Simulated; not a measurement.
This was printed by a script on the DFT code, driven from Python, for harmonic frequencies at the relaxed geometry of CH5NO2Si, SMILES N[Si]1(O)CO1. What did the script look like? Settings (for the species named): PBE, 6-31G* basis, multiplicity 1.

```xyz
10

N     0.1430    1.3614    0.9688
Si    0.3380   -0.1222    0.3265
O    -0.3196   -1.2016    1.3619
C     0.6554   -0.4050   -1.4440
O    -0.7104   -0.1147   -0.9718
H    -0.1956    1.3181    1.9239
H    -0.6805    1.8051    0.4770
H    -1.0532   -1.6214    1.0475
H     0.7911   -1.4133   -1.7094
H     1.1150    0.3424   -1.9775
```

`python freq.py` gives:
```text
step   1  E = -14567.808723 eV  largest force component 4.2860 eV/A
step   2  E = -14568.802715 eV  largest force component 1.6128 eV/A
step   3  E = -14569.078954 eV  largest force component 1.0523 eV/A
step   4  E = -14569.158477 eV  largest force component 0.8608 eV/A
step   5  E = -14569.223592 eV  largest force component 0.3831 eV/A
step   6  E = -14569.225831 eV  largest force component 0.7950 eV/A
step   7  E = -14569.238300 eV  largest force component 0.2683 eV/A
step   8  E = -14569.238741 eV  largest force component 0.2999 eV/A
step   9  E = -14569.234044 eV  largest force component 0.6595 eV/A
step  10  E = -14569.250789 eV  largest force component 0.0800 eV/A
step  11  E = -14569.252979 eV  largest force component 0.0359 eV/A
step  12  E = -14569.253516 eV  largest force component 0.0363 eV/A
step  13  E = -14569.253618 eV  largest force component 0.0242 eV/A
step  14  E = -14569.253651 eV  largest force component 0.0043 eV/A
step  15  E = -14569.253653 eV  largest force component 0.0082 eV/A
step  16  E = -14569.253659 eV  largest force component 0.0024 eV/A
pair        before    after (A)
N0-Si1       1.6284   1.7094
N0-H5        1.0143   1.0188
N0-H6        1.0568   1.0178
Si1-O2       1.6339   1.6649
Si1-C3       1.8208   1.8183
Si1-O4       1.6688   1.6801
O2-H7        0.9018   0.9766
C3-O4        1.4740   1.5406
C3-H8        1.0514   1.1007
C3-H9        1.0269   1.1014
final angle Si1-N0-H5: 120.22 deg
final angle Si1-N0-H6: 120.66 deg
final angle N0-Si1-O2: 104.90 deg
final angle N0-Si1-C3: 123.62 deg
final angle N0-Si1-O4: 126.13 deg
final angle H5-N0-H6: 112.73 deg
final angle O2-Si1-C3: 126.72 deg
final angle O2-Si1-O4: 115.63 deg
final angle Si1-O2-H7: 111.42 deg
final angle C3-Si1-O4: 52.07 deg
final angle Si1-C3-O4: 59.34 deg
final angle Si1-C3-H8: 123.58 deg
final angle Si1-C3-H9: 123.42 deg
final angle Si1-O4-C3: 68.59 deg
final angle O4-C3-H8: 111.71 deg
final angle O4-C3-H9: 111.77 deg
final angle H8-C3-H9: 111.67 deg
mode  1     154.6 1/cm    19.16 meV
mode  2     237.3 1/cm    29.42 meV
mode  3     249.8 1/cm    30.98 meV
mode  4     290.1 1/cm    35.97 meV
mode  5     301.4 1/cm    37.37 meV
mode  6     323.4 1/cm    40.09 meV
mode  7     356.9 1/cm    44.25 meV
mode  8     599.8 1/cm    74.36 meV
mode  9     703.2 1/cm    87.18 meV
mode 10     723.9 1/cm    89.75 meV
mode 11     782.2 1/cm    96.99 meV
mode 12     827.3 1/cm   102.58 meV
mode 13     876.9 1/cm   108.72 meV
mode 14     960.1 1/cm   119.04 meV
mode 15    1043.6 1/cm   129.39 meV
mode 16    1050.8 1/cm   130.28 meV
mode 17    1115.2 1/cm   138.27 meV
mode 18    1454.3 1/cm   180.31 meV
mode 19    1558.7 1/cm   193.25 meV
mode 20    3013.1 1/cm   373.57 meV
mode 21    3081.4 1/cm   382.05 meV
mode 22    3511.6 1/cm   435.38 meV
mode 23    3615.0 1/cm   448.20 meV
mode 24    3697.9 1/cm   458.49 meV
imaginary modes: 0  zero-point energy: 1.8925 eV
T (K)   F_vib (eV)   S_vib (meV/K)   C_vib (meV/K)
 298.1      1.8265        0.5820          0.7785
 398.1      1.7554        0.8370          0.9860
 498.1      1.6596        1.0756          1.1418
```

The script that was run (others could print the same):

Script `freq.py`:
```python
'''Harmonic frequencies of CH5NO2Si at its relaxed geometry.'''

import itertools

import dft as az
from ase.data import atomic_numbers, covalent_radii
import numpy as np

config = {
    'basis': '6-31G*',
    'xc': 'pbe',
}

GEOMETRY = '''
N     0.14300    1.36140    0.96880
Si    0.33800   -0.12220    0.32650
O    -0.31960   -1.20160    1.36190
C     0.65540   -0.40500   -1.44400
O    -0.71040   -0.11470   -0.97180
H    -0.19560    1.31810    1.92390
H    -0.68050    1.80510    0.47700
H    -1.05320   -1.62140    1.04750
H     0.79110   -1.41330   -1.70940
H     1.11500    0.34240   -1.97750
'''


def main() -> None:
    geometry = az.Crystal.molecule()
    for line in GEOMETRY.strip().splitlines():
        symbol, *xyz = line.split()
        geometry = geometry.atom(symbol, [float(v) for v in xyz])

    base = geometry.calculation()
    base = base.basis(gaussian=config['basis']).functional(config['xc'])
    symbols = [site.symbol for site in geometry.cartesian_sites]
    start = np.array([site.position_ang for site in geometry.cartesian_sites], dtype=float)
    def progress(event):
        if event['event'] == 'relax_step':
            row = event['data']
            print(f'step {row["step"]:3d}  E = {row["lagrangian_ev"]:.6f} eV  largest force component {row["allowed_force_max_ev_ang"]:.4f} eV/A')


    data = base.relax(force_tolerance=0.003).session().plan().execute(on_event=progress).report
    end = np.array(data['positions_ang'])

    # pairs closer than 1.2 times the sum of covalent radii, before or after
    radius = [covalent_radii[atomic_numbers[s]] for s in symbols]
    span = lambda where, i, j: np.linalg.norm(where[i] - where[j])
    bonded = [(i, j) for i, j in itertools.combinations(range(len(symbols)), 2) if min(span(start, i, j), span(end, i, j)) < 1.2 * (radius[i] + radius[j])]
    print('pair        before    after (A)')
    for i, j in bonded:
        print(f'{symbols[i]}{i}-{symbols[j]}{j}'.ljust(10), f'{span(start, i, j):8.4f} {span(end, i, j):8.4f}')
    for first, second in list(itertools.combinations(bonded, 2)):
        shared = set(first) & set(second)
        if shared and symbols[(j := shared.pop())] != 'H':
            i, k = sorted((set(first) | set(second)) - {j})
            u, v = end[i] - end[j], end[k] - end[j]
            angle = np.degrees(np.arccos(np.clip(u @ v / np.linalg.norm(u) / np.linalg.norm(v), -1, 1)))
            print(f'final angle {symbols[i]}{i}-{symbols[j]}{j}-{symbols[k]}{k}: {angle:.2f} deg')

    # frequencies need a stationary point, so they are taken at the relaxed geometry
    minimum = az.Crystal.molecule()
    for symbol, place in zip(symbols, end):
        minimum = minimum.atom(symbol, place.tolist())
    vibrating = (
        minimum.calculation()
        .basis(gaussian=config['basis'])
        .functional(config['xc'])
        .phonons(temperatures=(298.15, 498.15, 100))
    )
    vib = vibrating.run(threads=1).report['vibrations']
    sums = vib['harmonic_sums']
    modes = [m['omega_inv_cm'] for m in sums['modes_at_gamma'] if m['rigid_motion'] == 'no']
    for number, w in enumerate(modes, start=1):
        print(f'mode {number:2d} {w:9.1f} 1/cm {w / 8065.544 * 1000:8.2f} meV')
    print('imaginary modes:', sum(w < 0 for w in modes), ' zero-point energy:', round(sums['zero_point_energy_ev'], 4), 'eV')
    print('T (K)   F_vib (eV)   S_vib (meV/K)   C_vib (meV/K)')
    for row in zip(sums['temperatures_k'], sums['vibrational_free_energy_ev'], vib['entropy_ev_per_k'], vib['heat_capacity_ev_per_k']):
        print(f'{row[0]:6.1f} {row[1]:11.4f} {1000 * row[2]:13.4f} {1000 * row[3]:15.4f}')


if __name__ == '__main__':
    main()
```

Notes:
- Total energies depend on the basis set; only differences at equal settings carry meaning.
- The frequencies are harmonic and unscaled, in a modest basis.
- It ran for 2.7 min on 1 thread of Arm Neoverse V2, with other jobs on the host, peak memory 0.22 GiB.
